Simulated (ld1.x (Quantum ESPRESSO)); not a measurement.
**Ru: generating and testing an ultrasoft potential**

Task: generate the file, and judge it by its errors in other configurations, its logarithmic derivatives, its ghosts and its cutoff.

Program: ld1.x (Quantum ESPRESSO) 7.5. Reference atom: LDA (PW92), scalar-relativistic, spherical and spin-unpolarised. All values are calculated.

### Step 1. Settings

The settings as typed:

| Item | Value |
| --- | --- |
| element | ruthenium (Ru, Z = 44) |
| type | ultrasoft |
| frozen core | [Ar] 3d10 |
| valence charge | 16 |
| reference configuration | 4s2 4p6 4d6.5 5s0 5p0 (charge +1.5) |
| partial waves | 4s (bound): rcut 1.50, rcutus 1.60 bohr; 5s (bound, empty): rcut 1.50, rcutus 1.60 bohr; 4p (bound): rcut 1.55, rcutus 2.15 bohr; 5p (bound, empty): rcut 1.55, rcutus 2.15 bohr; 4d (bound): rcut 1.75, rcutus 2.15 bohr; 4d channel at -0.85 Ry: rcut 1.75, rcutus 2.15 bohr |
| local potential | all-electron potential smoothed inside 1.20 bohr (lloc = -1) |
| core correction | not asked for |
| augmentation charge | built from norm-conserving waves at rcut, not smoothed further |

An earlier all-electron run gives the scale for the radii.

All-electron outer shells of the reference configuration (LDA (PW92), scalar-relativistic, ld1.x):

```json
{"shell": "3p", "level (eV)": "-460.49", "outermost node (bohr)": "0.16", "outermost maximum (bohr)": "0.36"}
{"shell": "3d", "level (eV)": "-287.07", "outermost node (bohr)": "–", "outermost maximum (bohr)": "0.30"}
{"shell": "4s", "level (eV)": "-90.00", "outermost node (bohr)": "0.48", "outermost maximum (bohr)": "0.91"}
{"shell": "4p", "level (eV)": "-60.04", "outermost node (bohr)": "0.49", "outermost maximum (bohr)": "0.98"}
{"shell": "4d", "level (eV)": "-18.36", "outermost node (bohr)": "0.48", "outermost maximum (bohr)": "1.21"}
{"shell": "5s", "level (eV)": "-14.95", "outermost node (bohr)": "1.23", "outermost maximum (bohr)": "2.50"}
{"shell": "5p", "level (eV)": "-9.76", "outermost node (bohr)": "1.38", "outermost maximum (bohr)": "3.01"}
```

### Step 2. The generation run

Ru.in reads:

```
 &input
   title='Ru', zed=44., rel=1, dft='PW', iswitch=3,
   config='[Kr] 4d6.5 5s0 5p0',
   nld=3, rlderiv=2.35, eminld=-9.0, emaxld=5.0, deld=0.04
 /
 &inputp
   pseudotype=3, tm=.true., lloc=-1, rcloc=1.20,
   nlcc=.false.,
   file_pseudopw='Ru.UPF', file_wfcaegen='ae.wfc', file_wfcncgen='nc.wfc', file_beta='beta', file_chi='chi', file_wfcusgen='us.wfc'
 /
6
4S  1  0   2.00   0.00  1.50  1.60  0.0
5S  2  0   0.00   0.00  1.50  1.60  0.0
4P  2  1   6.00   0.00  1.55  2.15  0.0
5P  3  1   0.00   0.00  1.55  2.15  0.0
4D  3  2   6.50   0.00  1.75  2.15  0.0
4D  3  2   0.00  -0.85  1.75  2.15  0.0
 &test
   configts(1)='4s2 4p6 4d6.5 5s0 5p0'
 /
```

Run with:

```console
ld1.x < Ru.in > Ru.out
```

Output in Ru.out (without the banner and most projector matrices):

```text
     Program LD1 v.7.5
     --------------------------- All-electron run ----------------------------

     Ru
     scalar relativistic calculation

     atomic number is 44.00
     dft =PW   lsd =0 sic =0 latt =0  beta=0.20 tr2=1.0E-14
     Exchange-correlation= PW
                           (   1   4   0   0   0   0   0)
     mesh =1233 r(mesh) = 101.06970 a.u. xmin = -7.00 dx = 0.01250
     1 Ry =  13.60569312 eV, c = 137.03599908

     n l     nl                  e(Ry)          e(Ha)          e(eV)
     1 0     1S 1( 2.00)     -1611.2504      -805.6252    -21922.1783
     2 0     2S 1( 2.00)      -232.5770      -116.2885     -3164.3709
     2 1     2P 1( 6.00)      -208.5514      -104.2757     -2837.4862
     3 0     3S 1( 2.00)       -41.7402       -20.8701      -567.9043
     3 1     3P 1( 6.00)       -33.8451       -16.9225      -460.4857
     4 0     4S 1( 2.00)        -6.6146        -3.3073       -89.9968
     4 1     4P 1( 6.00)        -4.4131        -2.2066       -60.0435
     3 2     3D 1(10.00)       -21.0990       -10.5495      -287.0671
     4 2     4D 1( 6.50)        -1.3496        -0.6748       -18.3623
     5 0     5S 1( 0.00)        -1.0990        -0.5495       -14.9522
     5 1     5P 1( 0.00)        -0.7177        -0.3589        -9.7650

     final scf error:  6.5E-15 reached in  27 iterations

     Etot =   -9051.426310 Ry,   -4525.713155 Ha, -123150.928702 eV

     Ekin =    9357.494245 Ry,    4678.747122 Ha,  127315.195096 eV
     Encl =  -21802.106168 Ry,  -10901.053084 Ha, -296632.765957 eV
     Eh   =    3650.156025 Ry,    1825.078013 Ha,   49662.902730 eV
     Exc  =    -256.970412 Ry,    -128.485206 Ha,   -3496.260571 eV

     normalization and overlap integrals

     s(1S/1S) =  1.000000  <r> =   0.0335  <r2> =    0.0015  r(max) =   0.0216
     s(2S/2S) =  1.000000  <r> =   0.1458  <r2> =    0.0251  r(max) =   0.1229
     s(2P/2P) =  1.000000  <r> =   0.1270  <r2> =    0.0197  r(max) =   0.0981
     s(3S/3S) =  1.000000  <r> =   0.4035  <r2> =    0.1864  r(max) =   0.3600
     s(3P/3P) =  1.000000  <r> =   0.4036  <r2> =    0.1894  r(max) =   0.3555
     s(4S/4S) =  1.000000  <r> =   1.0168  <r2> =    1.1728  r(max) =   0.9078
     s(4P/4P) =  1.000000  <r> =   1.1244  <r2> =    1.4508  r(max) =   0.9785
     s(3D/3D) =  1.000000  <r> =   0.3844  <r2> =    0.1770  r(max) =   0.3022
     s(4D/4D) =  1.000000  <r> =   1.5814  <r2> =    3.0206  r(max) =   1.2102
     s(5S/5S) =  1.000000  <r> =   2.8456  <r2> =    9.1295  r(max) =   2.4988
     s(5P/5P) =  1.000000  <r> =   3.4983  <r2> =   13.8593  r(max) =   3.0141

     ------------------------ End of All-electron run ------------------------

     --------------------- Generating US pseudopotential ---------------------

      Generating local potential from pseudized AE potential:
      Matching radius rcloc =   1.2000

      Local pseudo, rcloc= 1.210 Estimated cut-off energy=    16.70 Ry

      Wfc   4S  rcut= 1.516  Using Troullier-Martins method
      Wfc-us  4S rcutus= 1.593  Estimated cut-off energy=    21.47 Ry

      Wfc   5S  rcut= 1.516  Using Troullier-Martins method
      Wfc-us  5S rcutus= 1.593  Estimated cut-off energy=    43.17 Ry

      Wfc   4P  rcut= 1.554  Using Troullier-Martins method
      Wfc-us  4P rcutus= 2.151  Estimated cut-off energy=    19.03 Ry

      Wfc   5P  rcut= 1.554  Using Troullier-Martins method
      Wfc-us  5P rcutus= 2.151  Estimated cut-off energy=    35.93 Ry

      Wfc   4D  rcut= 1.761  Using Troullier-Martins method
      Wfc-us  4D rcutus= 2.151  Estimated cut-off energy=    25.36 Ry

      Wfc   4D  rcut= 1.761  Using Troullier-Martins method
      Wfc-us  4D rcutus= 2.151  Estimated cut-off energy=    29.91 Ry

     ------------------- End of pseudopotential generation -------------------

     [... the all-electron block is printed once more ...]


     Computing logarithmic derivative in   2.36217
     Computing logarithmic derivative in   2.36217
     Computing the partial wave expansion
     R is outside the sphere for l=    0 j= 0.00
     R is outside the sphere for l=    0 j= 0.00
     R is outside the sphere for l=    1 j= 0.00
     R is outside the sphere for l=    1 j= 0.00
     R is outside the sphere for l=    2 j= 0.00
     R is outside the sphere for l=    2 j= 0.00

     ---------------------- Testing the pseudopotential ----------------------

     Ru
     scalar relativistic calculation

     atomic number is 44.00   valence charge is 16.00
     dft =PW   lsd =0 sic =0 latt =0  beta=0.20 tr2=1.0E-14
     mesh =1233 r(mesh) = 101.06970 xmin = -7.00 dx = 0.01250

     n l     nl             e AE (Ry)        e PS (Ry)    De AE-PS (Ry)
     1 0     4S   1( 2.00)       -6.61465       -6.61464       -0.00000
     2 1     4P   1( 6.00)       -4.41312       -4.41311       -0.00000
     3 2     4D   1( 6.50)       -1.34961       -1.34961        0.00000
     2 0     5S   1( 0.00)       -1.09897       -0.95748       -0.14148  !
     3 1     5P   1( 0.00)       -0.71771       -0.63198       -0.08573  !

     eps = 2.0E-16  iter =  6

     Etot =   -9051.426310 Ry,   -4525.713155 Ha, -123150.928702 eV
     Etotps =  -188.404262 Ry,     -94.202131 Ha,   -2563.370576 eV

     Ekin =      36.926348 Ry,      18.463174 Ha,     502.408556 eV
     Encl =    -406.365275 Ry,    -203.182637 Ha,   -5528.881227 eV
     Ehrt =     145.772208 Ry,      72.886104 Ha,    1983.331929 eV
     Ecxc =     -18.709381 Ry,      -9.354691 Ha,    -254.554099 eV
     Epseu=      53.971838 Ry,      26.985919 Ha,     734.324265 eV

     ---------------------- End of pseudopotential test ----------------------
```

It took 1.8 s on 1 thread of Neoverse-V1, shared host. (Generation and the later configuration tests together.)

All-electron and pseudo partial waves u(r) = r·R(r), from the program's wave files:

```
r (bohr)    5s AE    5s PS    4s AE   4s PS
   0.108  -0.1340  -0.1963   0.4002  0.3179
   0.215   0.1195  -0.3700  -0.3472  0.6135
   0.322   0.2047  -0.5056  -0.6273  0.8723
   0.430   0.0661  -0.5917  -0.2594  1.0821
   0.538  -0.1256  -0.6220   0.2911  1.2308
   0.645  -0.2666  -0.5991   0.7437  1.3141
   0.752  -0.3291  -0.5316   1.0236  1.3352
   0.860  -0.3191  -0.4303   1.1436  1.3003
   0.968  -0.2553  -0.3087   1.1443  1.2197
   1.075  -0.1593  -0.1801   1.0714  1.1078
   1.182  -0.0473  -0.0523   0.9603  0.9778
   1.290   0.0698   0.0702   0.8335  0.8412
   1.398   0.1827   0.1835   0.7074  0.7098
   1.505   0.2856   0.2857   0.5914  0.5917
   1.612   0.3769   0.3769   0.4881  0.4881
   1.720   0.4560   0.4560   0.3982  0.3982
   1.828   0.5220   0.5220   0.3222  0.3222
   1.935   0.5747   0.5747   0.2596  0.2596
   2.042   0.6157   0.6157   0.2080  0.2080
   2.150   0.6463   0.6463   0.1656  0.1656
   2.258   0.6669   0.6669   0.1313  0.1313
   2.365   0.6788   0.6788   0.1040  0.1040
   2.472   0.6833   0.6833   0.0822  0.0822
   2.580   0.6812   0.6812   0.0646  0.0646
   2.688   0.6738   0.6738   0.0507  0.0507
   2.795   0.6618   0.6618   0.0398  0.0398
```

### Step 3. Transferability test

Ru.test.in reads:

```
 &input
   title='Ru', zed=44., rel=1, dft='PW', iswitch=2,
   config='[Kr] 4d6.5 5s0 5p0'
 /
 &test
   file_pseudo='Ru.UPF', nconf=10,
   configts(1)='4s2 4p6 4d6.5 5s0 5p0',
   configts(2)='4s2 4p6 4d7 5s1 5p0',
   configts(3)='4s2 4p6 4d7 5s0 5p0',
   configts(4)='4s2 4p6 4d6 5s0 5p0',
   configts(5)='4s2 4p6 4d6 5s2 5p0',
   configts(6)='4s2 4p6 4d5 5s0 5p0',
   configts(7)='4s2 4p6 4d4 5s0 5p0',
   configts(8)='4s2 4p5 4d7 5s1 5p0',
   configts(9)='4s2 4p6 4d6.5 5s0 5p0', lsdts(9)=1,
   configts(10)='4s2 4p6 4d7 5s1 5p0', lsdts(10)=1
 /
```

Run with:

```console
ld1.x < Ru.test.in > Ru.test.out
```

Ru.test.out, the pseudopotential blocks, each with the warnings that came before it:

```text
     ---------------------- Testing the pseudopotential ----------------------

     Ru
     scalar relativistic calculation

     atomic number is 44.00   valence charge is 16.00
     dft =PW   lsd =0 sic =0 latt =0  beta=0.20 tr2=1.0E-14
     mesh =1233 r(mesh) = 101.06970 xmin = -7.00 dx = 0.01250

     n l     nl             e AE (Ry)        e PS (Ry)    De AE-PS (Ry)
     1 0     4S   1( 2.00)       -6.61465       -6.61464       -0.00000
     2 1     4P   1( 6.00)       -4.41312       -4.41311       -0.00000
     3 2     4D   1( 6.50)       -1.34961       -1.34961        0.00000
     2 0     5S   1( 0.00)       -1.09897       -0.95748       -0.14148  !
     3 1     5P   1( 0.00)       -0.71771       -0.63198       -0.08573  !

     eps = 2.0E-16  iter =  6

     Etot =   -9051.426310 Ry,   -4525.713155 Ha, -123150.928702 eV
     Etotps =  -188.404262 Ry,     -94.202131 Ha,   -2563.370576 eV

     Ekin =      36.926348 Ry,      18.463174 Ha,     502.408556 eV
     Encl =    -406.365275 Ry,    -203.182637 Ha,   -5528.881227 eV
     Ehrt =     145.772208 Ry,      72.886104 Ha,    1983.331929 eV
     Ecxc =     -18.709381 Ry,      -9.354691 Ha,    -254.554099 eV
     Epseu=      53.971838 Ry,      26.985919 Ha,     734.324265 eV

     ---------------------- End of pseudopotential test ----------------------

     ---------------------- Testing the pseudopotential ----------------------

     Ru
     [...]
     n l     nl             e AE (Ry)        e PS (Ry)    De AE-PS (Ry)
     1 0     4S   1( 2.00)       -5.61832       -5.66584        0.04752  !
     2 1     4P   1( 6.00)       -3.41983       -3.46699        0.04716  !
     3 2     4D   1( 7.00)       -0.39694       -0.44009        0.04314  !
     2 0     5S   1( 1.00)       -0.33153       -0.27066       -0.06087  !
     3 1     5P   1( 0.00)       -0.07586       -0.06562       -0.01024  !

     eps = 1.4E-15  iter = 19

     Etot =   -9052.556421 Ry,   -4526.278210 Ha, -123166.304642 eV
     Etotps =  -189.446612 Ry,     -94.723306 Ha,   -2577.552471 eV
     dEtot_ae =      -1.130111 Ry
     dEtot_ps =      -1.042350 Ry,   Delta E=      -0.087761 Ry

     [...]
     ---------------------- End of pseudopotential test ----------------------

     ---------------------- Testing the pseudopotential ----------------------

     Ru
     [...]
     n l     nl             e AE (Ry)        e PS (Ry)    De AE-PS (Ry)
     1 0     4S   1( 2.00)       -6.16714       -6.16793        0.00078
     2 1     4P   1( 6.00)       -3.97087       -3.97101        0.00014
     3 2     4D   1( 7.00)       -0.94088       -0.94042       -0.00046
     2 0     5S   1( 0.00)       -0.79536       -0.67806       -0.11730  !
     3 1     5P   1( 0.00)       -0.46062       -0.39615       -0.06447  !

     eps = 1.9E-15  iter = 17

     Etot =   -9051.997427 Ry,   -4525.998713 Ha, -123158.699137 eV
     Etotps =  -188.975251 Ry,     -94.487626 Ha,   -2571.139279 eV
     dEtot_ae =      -0.571116 Ry
     dEtot_ps =      -0.570989 Ry,   Delta E=      -0.000127 Ry

     [...]
     ---------------------- End of pseudopotential test ----------------------

     ---------------------- Testing the pseudopotential ----------------------

     Ru
     [...]
     n l     nl             e AE (Ry)        e PS (Ry)    De AE-PS (Ry)
     1 0     4S   1( 2.00)       -7.10044       -7.09979       -0.00066
     2 1     4P   1( 6.00)       -4.89201       -4.89197       -0.00005
     3 2     4D   1( 6.00)       -1.79173       -1.79259        0.00086
     2 0     5S   1( 0.00)       -1.42469       -1.25756       -0.16713  !
     3 1     5P   1( 0.00)       -0.99957       -0.89552       -0.10405  !

     eps = 5.3E-16  iter = 14

     Etot =   -9050.642309 Ry,   -4525.321155 Ha, -123140.261824 eV
     Etotps =  -187.620046 Ry,     -93.810023 Ha,   -2552.700768 eV
     dEtot_ae =       0.784001 Ry
     dEtot_ps =       0.784216 Ry,   Delta E=      -0.000215 Ry

     [...]
     ---------------------- End of pseudopotential test ----------------------

     ---------------------- Testing the pseudopotential ----------------------

     Ru
     [...]
     n l     nl             e AE (Ry)        e PS (Ry)    De AE-PS (Ry)
     1 0     4S   1( 2.00)       -5.85830       -5.96010        0.10179  !
     2 1     4P   1( 6.00)       -3.64935       -3.75067        0.10132  !
     3 2     4D   1( 6.00)       -0.57499       -0.66796        0.09297  !
     2 0     5S   1( 2.00)       -0.39855       -0.34420       -0.05436  !
     3 1     5P   1( 0.00)       -0.10950       -0.10324       -0.00626  !

     eps = 8.5E-15  iter = 21

     Etot =   -9052.437276 Ry,   -4526.218638 Ha, -123164.683598 eV
     Etotps =  -189.202793 Ry,     -94.601397 Ha,   -2574.235142 eV
     dEtot_ae =      -1.010966 Ry
     dEtot_ps =      -0.798531 Ry,   Delta E=      -0.212435 Ry

     [...]
     ---------------------- End of pseudopotential test ----------------------

     Warning: n=2, l=0 expected 1 nodes, found 2
     Warning: n=2, l=1 expected 0 nodes, found 1
     ---------------------- Testing the pseudopotential ----------------------

     Ru
     [...]
     n l     nl             e AE (Ry)        e PS (Ry)    De AE-PS (Ry)
     1 0     4S   1( 2.00)       -8.16809       -8.16805       -0.00004
     2 1     4P   1( 6.00)       -5.94136       -5.94202        0.00066
     3 2     4D   1( 5.00)       -2.76125       -2.76570        0.00445
     2 0     5S   1( 0.00)       -2.13347       -1.98389       -0.14958  !
     3 1     5P   1( 0.00)       -1.62661       -1.51173       -0.11489  !

     eps = 8.9E-15  iter = 23

     Etot =   -9048.374785 Ry,   -4524.187393 Ha, -123109.410588 eV
     Etotps =  -185.350028 Ry,     -92.675014 Ha,   -2521.815600 eV
     dEtot_ae =       3.051525 Ry
     dEtot_ps =       3.054234 Ry,   Delta E=      -0.002709 Ry

     [...]
     ---------------------- End of pseudopotential test ----------------------
```

4 tests gave no usable energy difference (4s2 4p6 4d4 5s0 5p0; 4s2 4p5 4d7 5s1 5p0); the test run stopped with "negative rho".

Excitation and ionisation energies from 4s2 4p6 4d6.5 5s0 5p0, with the error of the potential. A star marks tests that logged a warning.

| valence configuration | charge | ΔE all-electron (eV) | error AE − PS (meV) |
| --- | --- | --- | --- |
| 4s2 4p6 4d7 5s1 5p0 | 0 | -15.376 | -1194 |
| 4s2 4p6 4d7 5s0 5p0 | +1 | -7.770 | -1.7 |
| 4s2 4p6 4d6 5s0 5p0 | +2 | 10.667 | -2.9 |
| 4s2 4p6 4d6 5s2 5p0 | 0 | -13.755 | -2890 |
| 4s2 4p6 4d5 5s0 5p0 * | +3 | 41.518 | -37 |

### Step 4. Logarithmic derivatives

Taken from the files of the generation run. The phase is arctan(r·u′/u) with u = r·R, unwrapped, with energies in Ry. A pole is an energy at which the radial function vanishes at the test radius. The pseudo phase is shifted by a multiple of π to meet the all-electron one at the reference energy. Levels narrower than the energy grid can be missing from the poles. Left out: s, p, where the overlap operator is not positive , so their phases aren't trusted. The last column is the largest difference on the grid between −1 and +1 Ry.

| channel | radius (bohr) | reference (Ry) | poles AE | poles PS | window around the reference with phases within 0.05 rad (Ry) | largest difference near zero (rad) |
| --- | --- | --- | --- | --- | --- | --- |
| d | 2.36 | -1.35 | -0.80 | -0.80 | the whole range | 0.001 |

Phases (rad) along the scan:

```
E (Ry)    d AE    d PS
 -9.00   1.421   1.421
 -8.52   1.416   1.416
 -8.04   1.411   1.411
 -7.56   1.405   1.405
 -7.08   1.399   1.399
 -6.60   1.391   1.391
 -6.12   1.382   1.382
 -5.64   1.372   1.372
 -5.16   1.360   1.360
 -4.68   1.346   1.346
 -4.20   1.327   1.327
 -3.72   1.302   1.302
 -3.24   1.266   1.266
 -2.76   1.208   1.208
 -2.28   1.085   1.085
 -1.80   0.625   0.625
 -1.32  -1.115  -1.115
 -0.84  -1.553  -1.553
 -0.36  -1.689  -1.689
  0.12  -1.777  -1.777
  0.60  -1.863  -1.863
  1.08  -1.976  -1.977
  1.56  -2.167  -2.170
  2.04  -2.573  -2.585
  2.52  -3.384  -3.409
  3.00  -4.034  -4.053
  3.48  -4.321  -4.334
  3.96  -4.461  -4.473
  4.44  -4.544  -4.557
  4.92  -4.599  -4.615
```

### Step 5. Plane-wave convergence, by spherical Bessel functions

A separate test, outside the generator: the pseudo-atom's Hamiltonian at the reference potential is diagonalised in spherical Bessel functions j_l(qr) that vanish at 20 bohr, with q² up to the cutoff.

No cutoffs are read. The overlap operator is not positive in s, p (lowest eigenvalue -0.539), so the test is not defined there. The ghost test is not conclusive.

### Step 6. What came out

| quantity | value |
| --- | --- |
| cutoffs | not determined |
| bound ghosts | not determined |
| largest test error (AE − PS) | -2890 meV, for 4s2 4p6 4d6 5s2 5p0 (4 tests unsolved) |
| largest phase difference near zero energy, channels read | 0.001 rad |
| lowest eigenvalue of the overlap (Bessel basis) | -0.539 (p) |

In words: The overlap operator is not positive definite in s, p, so a plane-wave run would break down once the basis is large enough. By total energies transferability is poor: the largest error is 2890 meV on 13.8 eV, for 4s2 4p6 4d6 5s2 5p0. The test run broke off, so later configurations gave nothing; the verdict rests on few tests. No cutoffs are read. Ghosts could not be judged. Near zero energy the phases of the channels with partial waves that could be evaluated agree within 0.001 rad. All of this concerns the isolated atom, not yet a solid.
